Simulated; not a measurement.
# GdO (zincblende): one cell, many starting occupations (series 2), part 2 of 4

DFT+U has many self-consistent solutions. How far apart do the states of GdO (zincblende) lie when only the starting occupations change? Cell and atoms stay fixed. The start comes from a prototype table, not from a measured structure.

DFT r²SCAN+U (U_eff = 1 eV on Gd f), plane waves, PAW, no spin–orbit coupling unless a run says so.

## Step 3: Random orbitals: fully mixed, first filling

The input, input.yaml:

```yaml
crystal:
  lattice:
    - [0.0, 2.7, 2.7]
    - [2.7, 0.0, 2.7]
    - [5.4, 5.4, 0.0]
  atoms:
    - { symbol: Gd, position: [0.0, 0.0, 0.0], spin: 7.0 }
    - { symbol: O, position: [0.25, 0.25, 0.125] }
    - { symbol: Gd, position: [0.0, 0.0, 0.5], spin: -7.0 }
    - { symbol: O, position: [0.25, 0.25, 0.625] }
basis:
  ecutwfc: 500
  ecutrho_ratio: 4
kpoints:
  mp_grid: { grid: [6, 6, 6] }
hamiltonian:
  xc: r2scan
  hubbard:
    sites:
      - { site: 0, l: f, u_eff: 1.0, starting_ns: [{ spin: up, occupation_matrix: s0up }, { spin: down, occupation_matrix: s0down }] }
      - { site: 2, l: f, u_eff: 1.0, starting_ns: [{ spin: up, occupation_matrix: s2up }, { spin: down, occupation_matrix: s2down }] }
    occupation_matrices:
      s0up:
        matrix:
          - [0.97, 0.0, 0.0, 0.0, 0.0, 0.0, 0.0]
          - [0.0, 0.97, 0.0, 0.0, 0.0, 0.0, 0.0]
          - [0.0, 0.0, 0.97, 0.0, 0.0, 0.0, 0.0]
          - [0.0, 0.0, 0.0, 0.97, 0.0, 0.0, 0.0]
          - [0.0, 0.0, 0.0, 0.0, 0.97, 0.0, 0.0]
          - [0.0, 0.0, 0.0, 0.0, 0.0, 0.97, 0.0]
          - [0.0, 0.0, 0.0, 0.0, 0.0, 0.0, 0.97]
      s0down:
        matrix:
          - [0.02, 0.0, 0.0, 0.0, 0.0, 0.0, 0.0]
          - [0.0, 0.02, 0.0, 0.0, 0.0, 0.0, 0.0]
          - [0.0, 0.0, 0.02, 0.0, 0.0, 0.0, 0.0]
          - [0.0, 0.0, 0.0, 0.02, 0.0, 0.0, 0.0]
          - [0.0, 0.0, 0.0, 0.0, 0.02, 0.0, 0.0]
          - [0.0, 0.0, 0.0, 0.0, 0.0, 0.02, 0.0]
          - [0.0, 0.0, 0.0, 0.0, 0.0, 0.0, 0.02]
      s2up:
        matrix:
          - [0.02, 0.0, 0.0, 0.0, 0.0, 0.0, 0.0]
          - [0.0, 0.02, 0.0, 0.0, 0.0, 0.0, 0.0]
          - [0.0, 0.0, 0.02, 0.0, 0.0, 0.0, 0.0]
          - [0.0, 0.0, 0.0, 0.02, 0.0, 0.0, 0.0]
          - [0.0, 0.0, 0.0, 0.0, 0.02, 0.0, 0.0]
          - [0.0, 0.0, 0.0, 0.0, 0.0, 0.02, 0.0]
          - [0.0, 0.0, 0.0, 0.0, 0.0, 0.0, 0.02]
      s2down:
        matrix:
          - [0.97, 0.0, 0.0, 0.0, 0.0, 0.0, 0.0]
          - [0.0, 0.97, 0.0, 0.0, 0.0, 0.0, 0.0]
          - [0.0, 0.0, 0.97, 0.0, 0.0, 0.0, 0.0]
          - [0.0, 0.0, 0.0, 0.97, 0.0, 0.0, 0.0]
          - [0.0, 0.0, 0.0, 0.0, 0.97, 0.0, 0.0]
          - [0.0, 0.0, 0.0, 0.0, 0.0, 0.97, 0.0]
          - [0.0, 0.0, 0.0, 0.0, 0.0, 0.0, 0.97]
    ns_hold: until_converged
scf:
  occupations: { method: gaussian, width: 0.05 }
  lower_state_search: "off"
  max_iter: 150
output:
  forces: true
  stress: true
  eigenvalues: true
  populations: true
  hubbard: { sites: [{ site: 0, l: f }, { site: 2, l: f }] }
magnetization:
  spin_polarized: true
```

At this filling each channel is wholly full or empty, so no choice of orbitals remains. The typed matrices put 0.97 on the chosen orbitals and 0.02 on the others, and are held until the SCF converges, then released.

Run with:

```bash
> dft run input.yaml --threads 4 --pin off --max-ram 6144MiB --backend cpu --events-out ev --progress --plain --runs-dir out
```

The program printed:

```text
Warning: RAYON_NUM_THREADS=4 ignored (pool sized by the plan → 4); use --threads N
Gd: projections on atomic orbitals take those of the free atom [Kr 4d10] 4f7 5s2 5p6 5d1 6s2, of charge +0.00 (hamiltonian.pseudopotentials.projection_atoms); the dataset's partial waves leave at most 2.5e-4 of an orbital's norm unspanned inside its sphere
O: projections on atomic orbitals take those of the free atom [He] 2s2 2p4, of charge +0.00 (hamiltonian.pseudopotentials.projection_atoms); the dataset's partial waves leave at most 1.9e-8 of an orbital's norm unspanned inside its sphere
Engine: dft, aarch64-unknown-linux-gnu
Pseudopotentials: kind: paw
Pseudopotential: Gd, paw, valence charge 18, recommended cutoff 500 eV (meta_gga), Gd.paw
Pseudopotential: O, paw, valence charge 6, recommended cutoff 500 eV (meta_gga), O.paw
Functional definition: r2SCAN
  parameter k0 = 0.174
  parameter k1 = 0.065
  parameter a1 = 4.9479
  exchange = r2scan_x(k0 = k0, k1 = k1, a1 = a1)
  correlation = r2scan_c
Crystal: 4 atoms, lattice volume = 78.732 Å³
Basis set: ecut = 500 eV, 1973 PW (Γ), exchange–correlation on 120×120×240 points (64 copies of the dense FFT grid, shifted against one another)
Bands: 38, of which v1, the nominal top of the filled ones, is band 24 counted from 1 (23 counted from 0)
Symmetry: 6 space group operations
Space group: R3m (ITA 160), of the structure as read, at distance tolerance 4.3e-5 Å
Magnetic group: BNS 160.68 (UNI 1298), of the structure as read, at distance tolerance 4.3e-5 Å
k-points: 32 of 216 (time reversal used)
Non-local potential: Gd, projectors of the file, l = 0: 3, l = 1: 2, l = 2: 2, l = 3: 3
Non-local potential: O, projectors of the file, l = 0: 2, l = 1: 2, l = 2: 1
PAW form: soft (Blöchl's): semilocal exchange-correlation on the pseudo side does not see the compensation charge
PAW frozen core: Gd, regenerated for the run's functional (the file was generated under x = pbe(κ = 0.804, μ = 0.2195149727645171), c = pbe(β = 0.06672455060314922))
PAW frozen core: O, regenerated for the run's functional (the file was generated under x = pbe(κ = 0.804, μ = 0.2195149727645171), c = pbe(β = 0.06672455060314922))
PAW one-centre angular grid: Gd, 2702 points (default); XC on 224 Gauss nodes
PAW one-centre angular grid: O, 302 points (default); XC on 160 Gauss nodes
Initial density: superposition of atomic densities (chi_scale 0.1, normalization cell, long waves kept (reshape's long-wave potential 0.00 eV rms))
Starting moments: Σ|m| = 14 μB on 2 of 4 sites
Starting magnetic order: antiferromagnet; a translation exchanges its spin sublattices: spin-degenerate at every k-point
Initial wavefunctions: pseudopotential atomic-orbital guess
Functional: x = r2scan, c = r2scan; τ floored in thin density (d = 2e-4 eV/Å³)
SCF iter   1: F=—  HF=-19826.088222 eV  |F-HF|=—  |Δ(HF+E_count)|=         —  Δρ=2.01e-1 (↑2.01e-1 ↓2.01e-1)  dr2=1.41e1  dr2_τ=9.85e-1  dr2_m=2.63e1  M=0.000 μB ∫|m|=12.875 μB  β_m=1.00  ethr=3.10e-3  ⟨swp⟩=5.2  Hψ=4086  notcnv=0  defer=3
preconditioner: auto → Kerker (q_TF=auto, 2.512 Å⁻¹)  [metal: Δε(μ)=0.025 eV  Ē_g=12.451 eV  σ=0.050 eV  W_gap=0.27  n_scr=22 (ndim 8)  ℏωp=27.8 eV  f_vac=0.000  D(μ)=29.94/eV (n_scr^D=730)]
spin=Collinear: Kerker preconditioning applied to the charge; magnetization (m = ρ↑ − ρ↓) channel mixes plain (no charge-response kernel on spin).
SCF iter   2: F=—  HF=-19821.280823 eV  |F-HF|=—  |Δ(HF+E_count)|=    4.81e0  Δρ=9.41e-2 (↑9.41e-2 ↓9.41e-2)  dr2=1.48e0  dr2_τ=1.39e-1  dr2_m=5.68e0  M=0.000 μB ∫|m|=14.531 μB  β_m=1.00  ethr=3.10e-3  ⟨swp⟩=3.9  Hψ=3693  notcnv=0  defer=87  κ⁻¹=1.0e0(r=1)
preconditioner: auto → Resta (q_TF=auto, 2.512 Å⁻¹)  ε∞=5.5  [insulator: Δε(μ)=0.052 eV  Ē_g=13.078 eV  σ=0.050 eV  W_gap=0.54  n_scr=22 (ndim 8)  ℏωp=27.8 eV  f_vac=0.000  D(μ)=2.18/eV (n_scr^D=16)  ε∞_Penn≈5.5]
spin=Collinear: Resta preconditioning applied to the charge; magnetization (m = ρ↑ − ρ↓) channel mixes plain (no charge-response kernel on spin).
SCF iter   3: F=—  HF=-19820.750813 eV  |F-HF|=—  |Δ(HF+E_count)|=   5.30e-1  Δρ=2.00e-2 (↑2.00e-2 ↓2.00e-2)  dr2=4.83e-1  dr2_τ=1.53e-2  dr2_m=6.84e-2  M=0.000 μB ∫|m|=14.950 μB  β_m=1.00  ethr=3.08e-3  ⟨swp⟩=2.0  Hψ=2525  notcnv=0  defer=164  κ⁻¹=9.3e-3(r=2)
SCF iter   4: F=—  HF=-19827.426595 eV  |F-HF|=—  |Δ(HF+E_count)|=    6.68e0  Δρ=1.28e-2 (↑1.28e-2 ↓1.28e-2)  dr2=2.38e-1  dr2_τ=5.91e-3  dr2_m=2.00e-2  M=0.000 μB ∫|m|=15.271 μB  β_m=1.00  ethr=1.01e-3  ⟨swp⟩=2.8  Hψ=2657  notcnv=0  defer=160  κ⁻¹=1.5e-3(r=3)
SCF iter   5: F=—  HF=-19831.411402 eV  |F-HF|=—  |Δ(HF+E_count)|=    3.98e0  Δρ=4.34e-3 (↑4.34e-3 ↓4.34e-3)  dr2=3.72e-2  dr2_τ=3.34e-3  dr2_m=3.47e-3  M=0.000 μB ∫|m|=15.390 μB  β_m=1.00  ethr=4.96e-4  ⟨swp⟩=2.6  Hψ=2202  notcnv=0  defer=160  κ⁻¹=1.5e-4(r=4)
SCF iter   6: F=—  HF=-19833.546521 eV  |F-HF|=—  |Δ(HF+E_count)|=    2.14e0  Δρ=2.68e-3 (↑2.68e-3 ↓2.68e-3)  dr2=1.81e-2  dr2_τ=1.97e-3  dr2_m=2.03e-3  M=0.000 μB ∫|m|=15.441 μB  β_m=0.30  ethr=7.74e-5  ⟨swp⟩=3.1  Hψ=2725  notcnv=0  defer=171
Mixer restart at iter 6: flushing history
spin-set hold released at iteration 6 (site moments contracting): the magnetisation degrees of freedom join the quasi-Newton model from the next iteration; the mixer history was flushed
SCF iter   7: F=—  HF=-19834.669820 eV  |F-HF|=—  |Δ(HF+E_count)|=    1.12e0  Δρ=2.66e-3 (↑2.66e-3 ↓2.66e-3)  dr2=9.40e-3  dr2_τ=1.36e-3  dr2_m=3.32e-3  M=0.000 μB ∫|m|=15.444 μB  β_m=0.30  ethr=3.78e-5  ⟨swp⟩=2.4  Hψ=2137  notcnv=0  defer=171  κ⁻¹=1.0e0(r=1)
SCF iter   8: F=—  HF=-19835.612531 eV  |F-HF|=—  |Δ(HF+E_count)|=   9.43e-1  Δρ=2.84e-3 (↑2.84e-3 ↓2.84e-3)  dr2=4.09e-3  dr2_τ=6.19e-4  dr2_m=5.00e-3  M=0.000 μB ∫|m|=15.451 μB  β_m=0.30  ethr=1.96e-5  ⟨swp⟩=3.2  Hψ=2304  notcnv=0  defer=171  κ⁻¹=7.6e-2(r=2)
SCF iter   9: F=—  HF=-19835.905620 eV  |F-HF|=—  |Δ(HF+E_count)|=   2.93e-1  Δρ=2.17e-3 (↑2.17e-3 ↓2.17e-3)  dr2=9.63e-4  dr2_τ=1.35e-4  dr2_m=3.21e-3  M=0.000 μB ∫|m|=15.459 μB  β_m=0.30  ethr=8.53e-6  ⟨swp⟩=3.0  Hψ=2655  notcnv=0  defer=176  κ⁻¹=3.9e-2(r=3)
[... 3 lines left out ...]
SCF iter  13: F=—  HF=-19835.907030 eV  |F-HF|=—  |Δ(HF+E_count)|=   7.49e-4  Δρ=3.82e-5 (↑3.82e-5 ↓3.82e-5)  dr2=3.26e-6  dr2_τ=2.63e-7  dr2_m=4.79e-7  M=0.000 μB ∫|m|=15.463 μB  β_m=0.30  ethr=3.17e-8  ⟨swp⟩=2.0  Hψ=1821  notcnv=0  defer=180  κ⁻¹=7.2e-5(r=7)
SCF iter  14: F=—  HF=-19835.907241 eV  |F-HF|=—  |Δ(HF+E_count)|=   2.10e-4  Δρ=1.41e-5 (↑1.41e-5 ↓1.41e-5)  dr2=3.01e-7  dr2_τ=7.59e-9  dr2_m=6.34e-8  M=0.000 μB ∫|m|=15.463 μB  β_m=0.30  ethr=6.79e-9  ⟨swp⟩=3.1  Hψ=1942  notcnv=0  defer=180  κ⁻¹=8.8e-6(r=8)
SCF iter  15: F=—  HF=-19835.907241 eV  |F-HF|=—  |Δ(HF+E_count)|=   6.78e-7  Δρ=7.74e-6 (↑7.74e-6 ↓7.74e-6)  dr2=9.35e-8  dr2_τ=5.67e-9  dr2_m=1.66e-8  M=0.000 μB ∫|m|=15.463 μB  β_m=0.30  ethr=6.26e-10  ⟨swp⟩=2.0  Hψ=1821  notcnv=0  defer=180  κ⁻¹=4.8e-6(r=8)
SCF iter  16: F=—  HF=-19835.907242 eV  |F-HF|=—  |Δ(HF+E_count)|=   8.95e-7  Δρ=3.69e-6 (↑3.69e-6 ↓3.69e-6)  dr2=2.86e-8  dr2_τ=9.46e-10  dr2_m=9.45e-10  M=0.000 μB ∫|m|=15.463 μB  β_m=0.30  ethr=1.95e-10  ⟨swp⟩=2.0  Hψ=1804  notcnv=0  defer=180  κ⁻¹=2.7e-6(r=8)
SCF iter  17: F=—  HF=-19835.907242 eV  |F-HF|=—  |Δ(HF+E_count)|=   1.88e-7  Δρ=2.00e-6 (↑2.00e-6 ↓2.00e-6)  dr2=7.08e-9  dr2_τ=1.41e-10  dr2_m=4.72e-10  M=0.000 μB ∫|m|=15.463 μB  β_m=0.30  ethr=5.95e-11  ⟨swp⟩=2.0  Hψ=1804  notcnv=0  defer=180  κ⁻¹=1.8e-6(r=8)
Mixer restart at iter 17: flushing history
SCF iter  18: F=-19835.914679 eV  HF=-19835.907242 eV  |F-HF|=7.44e-3  |Δ(HF+E_count)|=         —  Δρ=1.87e-6 (↑1.87e-6 ↓1.87e-6)  dr2=6.06e-9  dr2_τ=9.36e-11  dr2_m=3.85e-10  M=0.000 μB ∫|m|=15.463 μB  β_m=0.30  ethr=1.47e-11  ⟨swp⟩=1.0  Hψ=1036  notcnv=0  defer=180
SCF iter  19: F=-19835.914683 eV  HF=-19835.911036 eV  |F-HF|=3.65e-3  |Δ(HF+E_count)|=   3.79e-3  Δρ=6.14e-6 (↑6.14e-6 ↓6.14e-6)  dr2=4.64e-8  dr2_τ=5.16e-10  dr2_m=1.58e-8  M=0.000 μB ∫|m|=15.463 μB  β_m=0.30  ethr=1.26e-11  ⟨swp⟩=13.6  Hψ=5951  notcnv=0  κ⁻¹=1.0e0(r=1)
SCF iter  20: F=-19835.914687 eV  HF=-19835.914687 eV  |F-HF|=1.01e-7  |Δ(HF+E_count)|=   3.65e-3  Δρ=1.59e-5 (↑1.59e-5 ↓1.59e-5)  dr2=2.93e-7  dr2_τ=2.64e-9  dr2_m=1.08e-7  M=0.000 μB ∫|m|=15.463 μB  β_m=0.30  ethr=1.26e-11  ⟨swp⟩=7.3  Hψ=5176  notcnv=0  κ⁻¹=3.4e-6(r=2)
SCF iter  21: F=-19835.914688 eV  HF=-19835.914688 eV  |F-HF|=1.83e-8  |Δ(HF+E_count)|=   2.20e-7  Δρ=5.16e-6 (↑5.16e-6 ↓5.16e-6)  dr2=3.35e-8  dr2_τ=6.92e-10  dr2_m=1.25e-8  M=0.000 μB ∫|m|=15.463 μB  ethr=1.26e-11  ⟨swp⟩=3.0  Hψ=5069  notcnv=0
SCF 1 converged in 21 iterations: F = -19835.914688 eV  dr2 = 3.35e-8
this state was not tested for a lower state beside it, because the mixer in use, unlike msr1, does not test its closes by its own steps (another_mixer; see scf.mixing.algorithm and scf.lower_state_search)
SCF converged after 21 iterations
Magnetization: 0.0000 μB (24.0000 up, 24.0000 down)
Absolute magnetization: 15.4651 μB (∫|ρ↑−ρ↓|, with the PAW one-centre terms)
Spin contamination: 7.8426 ħ² per cell (⟨S²⟩ above its minimum at these occupations)
Per-site moments (μB) at R_I (Å): [(6.947229870716587, 0.9645357934649187), (-0.004200569065282459, 0.9645357934649187), (-6.947229870716587, 0.9645357934649185), (0.0042005690652818835, 0.9645357934649185)]
Free energy (F): -19835.914688 eV
Harris-Foulkes:  -19835.914688 eV  (|F-HF|=1.83e-8)
Internal energy: -19835.914688 eV  (E = F + TS)
E sigma→0 (E₀):  -19835.914688 eV
Fermi energy:    12.503003 eV
--- Per-component energies (eV) ---
  E_band       = -98.077612
  E_kinetic    = 1158.591538
  E_local      = -4966.277273  (includes V_loc(G=0)·N_el)
  E_nonlocal   = 664.574396
  E_hartree    = 2025.930544
  E_xc         = -600.420194
  E_vxc        = -780.660972  (∫ρ·V_xc dr)
  E_hubbard    = 0.070326  (on-site DFT+U / exact-exchange correction)
  E_vhub       = -6.916149  (the Hubbard potential's part of the band-sum identity)
  E_paw        = -13255.737904  (= ΣΔE_a)
  E_vpaw       = -263.585894  (= ΣTr[D̂ρ^β])
  E_aug_tail   = 0.002086  (compensation charges beyond the density's cutoff)
  E_vtau       = 44.340750  (kinetic-family band-sum trace: ∫τ·v_τ [+ j·A + Jᵃ·Aᵃ] dr)
  E_ewald      = -4863.262976
  E_core_change = 0.614769  (= ΣΔE_core)
  E_smearing   = -0.000000  (= −TS)
  E_closure    = -0.000000  (closes the sum)
  Σ components = -19835.914688   (vs F -19835.914688, Δ=0.00e0)
--- Specified on-site occupations, and those of the state reported ---
  electrons in the specified blocks: 13.8600 specified, 14.1135 found
  site 0 (l=f) ↑: largest change of an orbital's occupation 0.0295; electrons 6.7900 specified, 6.9925 found; spectral distance 0.0766
  site 2 (l=f) ↓: largest change of an orbital's occupation 0.0295; electrons 6.7900 specified, 6.9925 found; spectral distance 0.0766
  site 0 (l=f) ↓: largest change of an orbital's occupation 0.0161; electrons 0.1400 specified, 0.0642 found; spectral distance 0.0399
  site 2 (l=f) ↑: largest change of an orbital's occupation 0.0161; electrons 0.1400 specified, 0.0642 found; spectral distance 0.0399
--- Forces (eV/Å), atoms counted from 1 ---
  atom   1  Gd    -0.07373133    -0.07373133     0.07373133
  atom   2  O      0.07380613     0.07380613    -0.07380613
  atom   3  Gd    -0.07373133    -0.07373133     0.07373133
  atom   4  O      0.07380613     0.07380613    -0.07380613
  max |Σ_I F_I| component: 1.50e-4 eV/Å
--- Stress (GPa, compression-positive) ---
       -2.433336       0.346444      -0.346444
        0.346444      -2.433336      -0.346444
       -0.346444      -0.346444      -2.433336
  P = ⅓ Tr σ = -2.4333 GPa (-24.333 kbar)
--- Band table (eV; the first three rows and the last of 64) ---
  k-point 0 ↑: bands = ["-35.0456", "-31.3351", "-12.1934", "-11.6682", "-11.6682", "-9.7689", "-8.9774", "-8.9774", "-8.2037", "-7.0445", "5.8299", "5.8299", "5.8853", "6.0284", "6.0787", "6.0787", "6.1518", "6.7284", "6.7284", "6.7293", "6.9279", "7.0807", "7.0807", "10.6307", "13.1864", "14.0111", "14.1862", "14.1862", "14.2503", "14.2503", "14.3745", "14.7322", "15.1835", "15.1835", "16.1678", "16.1678", "16.1843", "17.1933"]
  k-point 1 ↑: bands = ["-35.0456", "-31.3351", "-12.1736", "-11.6681", "-11.6681", "-9.8555", "-8.9777", "-8.9777", "-8.0971", "-7.0779", "5.8325", "5.8325", "5.8821", "6.0299", "6.0746", "6.0746", "6.1518", "6.6322", "6.7566", "6.7566", "6.9023", "7.0633", "7.0633", "10.8697", "13.1539", "14.0171", "14.1736", "14.1736", "14.2602", "14.2602", "14.3745", "14.7724", "15.1248", "15.1248", "15.9456", "15.9456", "16.2269", "17.4355"]
  k-point 2 ↑: bands = ["-35.0456", "-31.3352", "-12.1317", "-11.6679", "-11.6679", "-10.0116", "-8.9783", "-8.9783", "-7.8828", "-7.1651", "5.8377", "5.8377", "5.8825", "6.0277", "6.0665", "6.0665", "6.1518", "6.4718", "6.8292", "6.8292", "6.8298", "7.0121", "7.0121", "11.4380", "12.9966", "14.0174", "14.1445", "14.1445", "14.2857", "14.2857", "14.3745", "14.8169", "15.0149", "15.0149", "15.6393", "15.6393", "16.3633", "17.4058"]
  k-point 31 ↓: bands = ["-35.0166", "-31.2944", "-12.4153", "-11.9939", "-11.9282", "-10.3235", "-9.5192", "-9.2895", "-7.0269", "-6.5222", "5.7227", "5.9354", "6.0455", "6.0566", "6.0814", "6.1000", "6.1250", "6.7496", "6.8844", "7.1735", "7.2695", "7.4868", "7.6739", "11.4255", "13.4377", "13.6776", "13.9278", "14.1463", "14.1946", "14.2746", "14.3296", "14.3625", "14.5936", "14.6787", "15.7990", "16.0511", "17.3424", "18.1520"]
Occupation matrices written to <dir>
--- Löwdin populations: 4 sites ---
  site symbol       q [e]    m [muB]
     0     Gd     17.2207     7.4098
     1      O      6.6714     0.0249
     2     Gd     17.2207    -7.4098
     3      O      6.6714    -0.0249
  spilling = 0.004499 (of n_electrons = 48.000000)
--- Occupation matrices: 2 shells (run DFT+U table (all-electron-ortho-atomic); ε = 7.86e-3) ---
  Gd0 f_4F: site group Td (-43m); on the run's cell C3v (3m)
  Gd0 f_4F up     Tr n = 6.9925  λ = 0.997 0.999 0.999 0.999 0.999 0.999 0.999  [7× z3 0.14 (T1 0.43) T1(0.43)/E(0.57)]
  Gd0 f_4F dn     Tr n = 0.0642  λ = 0.004 0.004 0.005 0.006 0.006 0.006 0.035  [6× z(x2-y2) 0.17 (T1 0.50) T1(0.50)/E(0.67) | xyz 0.85 (A1 0.85) A1(0.85)/A1(1.00)]
  specified occupation → Gd0 f_4F up: matrix, ‖Δ‖_F = 0.0766, Tr Δ = -0.2025, displaced = 0.1013, d_λ = 0.0766; orbital distance = 0.0000
  specified occupation → Gd0 f_4F dn: matrix, ‖Δ‖_F = 0.0399, Tr Δ = +0.0758, displaced = 0.0527, d_λ = 0.0399; orbital distance = 0.0000
  Gd2 f_4F: site group Td (-43m); on the run's cell C3v (3m)
  Gd2 f_4F up     Tr n = 0.0642  λ = 0.004 0.004 0.005 0.006 0.006 0.006 0.035  [6× z(x2-y2) 0.17 (T1 0.50) T1(0.50)/E(0.67) | xyz 0.85 (A1 0.85) A1(0.85)/A1(1.00)]
  Gd2 f_4F dn     Tr n = 6.9925  λ = 0.997 0.999 0.999 0.999 0.999 0.999 0.999  [7× z3 0.14 (T1 0.43) T1(0.43)/E(0.57)]
  specified occupation → Gd2 f_4F up: matrix, ‖Δ‖_F = 0.0399, Tr Δ = +0.0758, displaced = 0.0527, d_λ = 0.0399; orbital distance = 0.0000
  specified occupation → Gd2 f_4F dn: matrix, ‖Δ‖_F = 0.0766, Tr Δ = -0.2025, displaced = 0.1013, d_λ = 0.0766; orbital distance = 0.0000
  Tr n, λ and their labels are of the run-group-symmetrised matrices; stabiliser: 12 of 24 elements of G0×{1,Θ} (closed), max defect 5.9e-15 at τ = 1.7e-3
```

Run time: 16 s. Hardware: 4 threads of Arm Neoverse V1, shared host; peak memory 0.75 GiB.

Result: a gap on the mesh of 0.59 eV, pressure -2.4 GPa, moments in spheres Gd 6.95, -6.95 μB, largest force component 0.07 eV/Å, 6 symmetry operations imposed.

The shells' filling, with natural orbitals sorted by occupation:

| shell | channel | electrons | over 0.8 | 0.2 to 0.8 | under 0.2 |
| --- | --- | --- | --- | --- | --- |
| Gd 4f (atom 1) | up | 6.99 | 7 | 0 | 0 |
| Gd 4f (atom 1) | down | 0.06 | 0 | 0 | 7 |
| Gd 4f (atom 3) | up | 0.06 | 0 | 0 | 7 |
| Gd 4f (atom 3) | down | 6.99 | 7 | 0 | 0 |

[end of part 2 of 4]
